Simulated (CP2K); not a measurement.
**AM1 run of C2H5BSSi (SMILES C#CBS[SiH3])**

What is the energy change on altering one bond length of C2H5BSSi at AM1? 

Program for the calculation: CP2K 2026.2.

3 further runs of the same task are left out: 2 that didn't finish, 1 set aside as unsound or not needed.

## 1. The system as given

The species is C2H5BSSi (10 atoms), meant as a singlet with charge 0. SMILES: `C#CBS[SiH3]`. The coordinates come from a GFN2-xTB relaxation. This is one conformer, not always the lowest.

Bond lengths: C1–C2 1.206 Å, C2–B3 1.502 Å, B3–S4 1.776 Å, S4–Si5 2.162 Å, C1–H6 1.052 Å, B3–H7 1.172 Å, Si5–H8 1.457 Å, Si5–H9 1.455 Å, Si5–H10 1.458 Å. Some angles: C1–C2–B3 179.5°, C2–B3–S4 118.6°, B3–S4–Si5 105.8°, C2–C1–H6 179.4°, C2–B3–H7 121.0°, S4–B3–H7 120.3°, S4–Si5–H8 109.3°, S4–Si5–H9 103.7°, S4–Si5–H10 106.7°, H8–Si5–H9 112.4°.

## 2. Energy and gradient at AM1

The input, mol.inp:

```
&FORCE_EVAL
 METHOD Quickstep
 &DFT
  &QS
   METHOD AM1
   EPS_DEFAULT 1.0E-10
   &SE
    &COULOMB
     CUTOFF [angstrom] 50
     RC_RANGE [angstrom] 0
    &END COULOMB
    &EXCHANGE
     CUTOFF [angstrom] 50
     RC_RANGE [angstrom] 0
    &END EXCHANGE
   &END SE
  &END QS
  &POISSON
   PERIODIC NONE
   POISSON_SOLVER ANALYTIC
  &END POISSON
  &SCF
   SCF_GUESS ATOMIC
   EPS_SCF 1.0E-06
   MAX_SCF 30
   &OT
    MINIMIZER DIIS
    PRECONDITIONER FULL_SINGLE_INVERSE
   &END OT
   &OUTER_SCF
    EPS_SCF 1.0E-06
    MAX_SCF 8
   &END OUTER_SCF
  &END SCF
  &PRINT
   &MOMENTS
    PERIODIC F
    REFERENCE COM
    MAX_MOMENT 1
   &END MOMENTS
   &MO_CUBES
    NLUMO 1
    NHOMO -1
    WRITE_CUBE F
   &END MO_CUBES
   &HIRSHFELD OFF
   &END HIRSHFELD
  &END PRINT
 &END DFT
 &SUBSYS
  &CELL
   ABC 12.2 14.1 17.2
   PERIODIC NONE
  &END CELL
  &COORD
   C      0.280630     1.632450     2.961250
   C      0.098190     0.929460     1.998860
   B     -0.119030     0.059580     0.793550
   S      0.341540     0.686830    -0.803170
   Si    -0.056850    -0.912210    -2.202750
   H      0.434450     2.239260     3.806560
   H     -0.590610    -1.008540     0.896560
   H     -1.022500    -1.833180    -1.618360
   H     -0.584300    -0.224030    -3.370610
   H      1.218480    -1.569630    -2.461890
  &END COORD
  &TOPOLOGY
   &CENTER_COORDINATES
   &END CENTER_COORDINATES
  &END TOPOLOGY
 &END SUBSYS
 &PRINT
  &FORCES ON
  &END FORCES
 &END PRINT
&END FORCE_EVAL

&GLOBAL
 PROJECT_NAME mol
 RUN_TYPE ENERGY_FORCE
 PRINT_LEVEL MEDIUM
&END GLOBAL
```

Launch:

```sh
$ OMP_NUM_THREADS=1 cp2k.psmp mol.inp > mol.out
```

Output:

```text
CP2K| version string:                                       CP2K version 2026.2
[...]
 GLOBAL| Method name                                                        CP2K
[...]
 GLOBAL| Run type                                                   ENERGY_FORCE
[...]
                             - Atoms:                                         10
[...]
                             - Spherical basis functions:                     25
[...]
 Number of electrons:                                                         26
[...]
     1 OT DIIS     0.80E-01    0.0     0.27300807       -19.4780541516 -1.95E+01
[...]
    14 OT DIIS     0.80E-01    0.0     0.00000061       -24.6381034009 -1.15E-10
  *** SCF run converged in    14 steps ***
  Core-core repulsion energy [eV]:                           1413.66380606891039
  Core Hamiltonian energy [eV]:                             -1018.11968063603024
  Two-electron integral energy [eV]:                        -2131.96202914621836
  Electronic energy [eV]:                                   -2084.10069520913930
  Total energy [eV]:                                         -670.43688914022903
  Atomic reference energy [eV]:                               672.64680693156856
  Heat of formation [kcal/mol]:                                50.96191896945214
[...]
 SE_DIPOLE| Moment [Debye]          0.59168064       1.45173944      -0.24366158
 SE_DIPOLE| Derivative [a.u.]       0.00000000       0.00000000       0.00000000
 *** WARNING in qs_scf_post_se.F:140 :: Printing of MO cube files not ***
 *** implemented for Semi-Empirical method.                           ***
 ENERGY| Total FORCE_EVAL ( QS ) energy [hartree]            -24.638103400948481
 FORCES| Atomic forces [hartree/bohr]
 FORCES|   Atom     x               y               z               |f|
 FORCES|      1 -3.10555241E-03 -1.09026600E-02 -1.41262480E-02   1.81125187E-02
 FORCES|      2  1.22306956E-03  1.27876764E-03 -4.69723015E-03   5.01947376E-03
 FORCES|      3  8.26220634E-03  1.79588622E-02 -7.36647044E-03   2.10962004E-02
 FORCES|      4  4.72496134E-03  2.63552551E-02  3.93156186E-02   4.75672429E-02
 FORCES|      5 -4.98075196E-03 -1.95614417E-02 -1.22828102E-02   2.36289085E-02
 FORCES|      6  1.08852856E-03  4.18154296E-03  5.95763875E-03   7.35959614E-03
 FORCES|      7 -4.76024166E-03 -1.13357074E-02  2.35385846E-03   1.25179397E-02
 FORCES|      8 -1.39741985E-03 -3.36999682E-03 -1.97057377E-03   4.14642277E-03
 FORCES|      9 -9.15163272E-04 -1.76548546E-03 -4.16612414E-03   4.61638962E-03
 FORCES|     10 -1.39636651E-04 -2.83913643E-03 -3.01765919E-03   4.14565569E-03
 FORCES| Sum     3.26128013E-16 -6.93889390E-17  2.77555756E-16
 FORCES| Total atomic force                                       4.33833498E-16
[...]
```

Run time: 0.62 s. Hardware: 1 thread of Arm Neoverse V1, shared host.

## 3. The distorted shape

The input, qs.inp:

```
&GLOBAL
   PROJECT qs
   RUN_TYPE ENERGY_FORCE
   PRINT_LEVEL MEDIUM
&END GLOBAL

&FORCE_EVAL
   METHOD QS
   &DFT
      &QS
         METHOD AM1
         EPS_DEFAULT 1.0E-10
         &SE
            &COULOMB
               CUTOFF [angstrom] 50
               RC_RANGE [angstrom] 0
            &END COULOMB
            &EXCHANGE
               CUTOFF [angstrom] 50
               RC_RANGE [angstrom] 0
            &END EXCHANGE
         &END SE
      &END QS
      &POISSON
         PERIODIC NONE
         POISSON_SOLVER ANALYTIC
      &END POISSON
      &SCF
         SCF_GUESS ATOMIC
         EPS_SCF 1.0E-06
         MAX_SCF 30
         &OT
            MINIMIZER DIIS
            PRECONDITIONER FULL_SINGLE_INVERSE
         &END OT
         &OUTER_SCF
            EPS_SCF 1.0E-06
            MAX_SCF 8
         &END OUTER_SCF
      &END SCF
      &PRINT
         &MOMENTS
            PERIODIC F
            REFERENCE COM
            MAX_MOMENT 1
         &END MOMENTS
         &MO_CUBES
            NLUMO 1
            NHOMO -1
            WRITE_CUBE F
         &END MO_CUBES
         &HIRSHFELD OFF
         &END HIRSHFELD
      &END PRINT
   &END DFT
   &SUBSYS
      &CELL
         ABC 12.7 14.1 17.2
         PERIODIC NONE
      &END CELL
      &COORD
         C     -0.165712     1.862535     3.051944
         C     -0.348152     1.159545     2.089554
         B     -0.565372     0.289665     0.884244
         S     -0.104802     0.916915    -0.712476
         Si    -0.503192    -0.682125    -2.112056
         H     -0.011892     2.469345     3.897254
         H     -1.036952    -0.778455     0.987254
         H     -1.468842    -1.603095    -1.527666
         H     -1.030642     0.006055    -3.279916
         H      1.218480    -1.569630    -2.461890
      &END COORD
      &TOPOLOGY
         &CENTER_COORDINATES
         &END CENTER_COORDINATES
      &END TOPOLOGY
   &END SUBSYS
   &PRINT
      &FORCES ON
      &END FORCES
   &END PRINT
&END FORCE_EVAL
```

Launch:

```sh
$ OMP_NUM_THREADS=1 cp2k.psmp -i qs.inp > qs.out 2>&1
```

Output:

```text
CP2K| version string:                                       CP2K version 2026.2
[...]
 GLOBAL| Method name                                                        CP2K
[...]
 GLOBAL| Run type                                                   ENERGY_FORCE
[...]
                             - Atoms:                                         10
[...]
                             - Spherical basis functions:                     25
[...]
 Number of electrons:                                                         26
[...]
     1 OT DIIS     0.80E-01    0.0     0.27249938       -19.5139725578 -1.95E+01
[...]
    17 OT DIIS     0.80E-01    0.0     0.00000041       -24.5902984839 -1.28E-10
  *** SCF run converged in    17 steps ***
  Core-core repulsion energy [eV]:                           1400.95059783492638
  Core Hamiltonian energy [eV]:                             -1018.70702328985089
  Two-electron integral energy [eV]:                        -2102.75925147296357
  Electronic energy [eV]:                                   -2070.08664902633291
  Total energy [eV]:                                         -669.13605119140641
  Atomic reference energy [eV]:                               672.64680693156856
  Heat of formation [kcal/mol]:                                80.95995708656453
[...]
 SE_DIPOLE| Moment [Debye]          0.31647414       1.50108106      -0.25178715
 SE_DIPOLE| Derivative [a.u.]       0.00000000       0.00000000       0.00000000
 *** WARNING in qs_scf_post_se.F:140 :: Printing of MO cube files not ***
 *** implemented for Semi-Empirical method.                           ***
 ENERGY| Total FORCE_EVAL ( QS ) energy [hartree]            -24.590298483863208
 FORCES| Atomic forces [hartree/bohr]
 FORCES|   Atom     x               y               z               |f|
 FORCES|      1 -3.10834187E-03 -1.08964800E-02 -1.41092377E-02   1.80960121E-02
 FORCES|      2  1.10601330E-03  1.41358373E-03 -4.77034145E-03   5.09682665E-03
 FORCES|      3  8.32725027E-03  1.74340184E-02 -7.72675203E-03   2.08084308E-02
 FORCES|      4  5.82027806E-03  2.35663576E-02  3.68267795E-02   4.41073751E-02
 FORCES|      5  5.27974125E-02 -4.74272996E-02 -2.19832715E-02   7.42979121E-02
 FORCES|      6  1.09310193E-03  4.17010841E-03  5.96211026E-03   7.35740679E-03
 FORCES|      7 -4.69147644E-03 -1.13624750E-02  2.48703963E-03   1.25419757E-02
 FORCES|      8  1.09901827E-03 -4.78295554E-03 -2.56467999E-03   5.53733585E-03
 FORCES|      9  1.67416161E-03 -3.05904088E-03 -4.88577907E-03   6.00261487E-03
 FORCES|     10 -6.41174177E-02  3.09441828E-02  1.07641323E-02   7.20031405E-02
 FORCES| Sum     2.49800181E-16 -9.71445147E-17 -1.52655666E-16
 FORCES| Total atomic force                                       3.08449249E-16
[...]
```

It took 0.66 s on 1 thread of Arm Neoverse V1, shared host.

## 4. Outcome

Level: AM1.

```
                                                           quantity          value
                                          first shape: total energy   -24.63810 Eh
                                         first shape: dipole moment         1.59 D
             first shape: heat of formation at this unrelaxed shape  51.0 kcal/mol
                              first shape: largest force on an atom     2.446 eV/Å
                                      distorted shape: total energy   -24.59030 Eh
                                     distorted shape: dipole moment         1.55 D
         distorted shape: heat of formation at this unrelaxed shape  81.0 kcal/mol
                          distorted shape: largest force on an atom     3.821 eV/Å
energy change with the Si5–H10 bond stretched from 1.458 to 1.968 Å       1.301 eV
```

In words: With the Si5–H10 bond stretched from 1.458 to 1.968 Å the energy rises by 1.30 eV (30 kcal/mol). The first shape isn't relaxed at this level, so the change isn't measured from a minimum. The largest force (first shape) is 2.45 eV/Å: the shape isn't a stationary point for this species at this level.
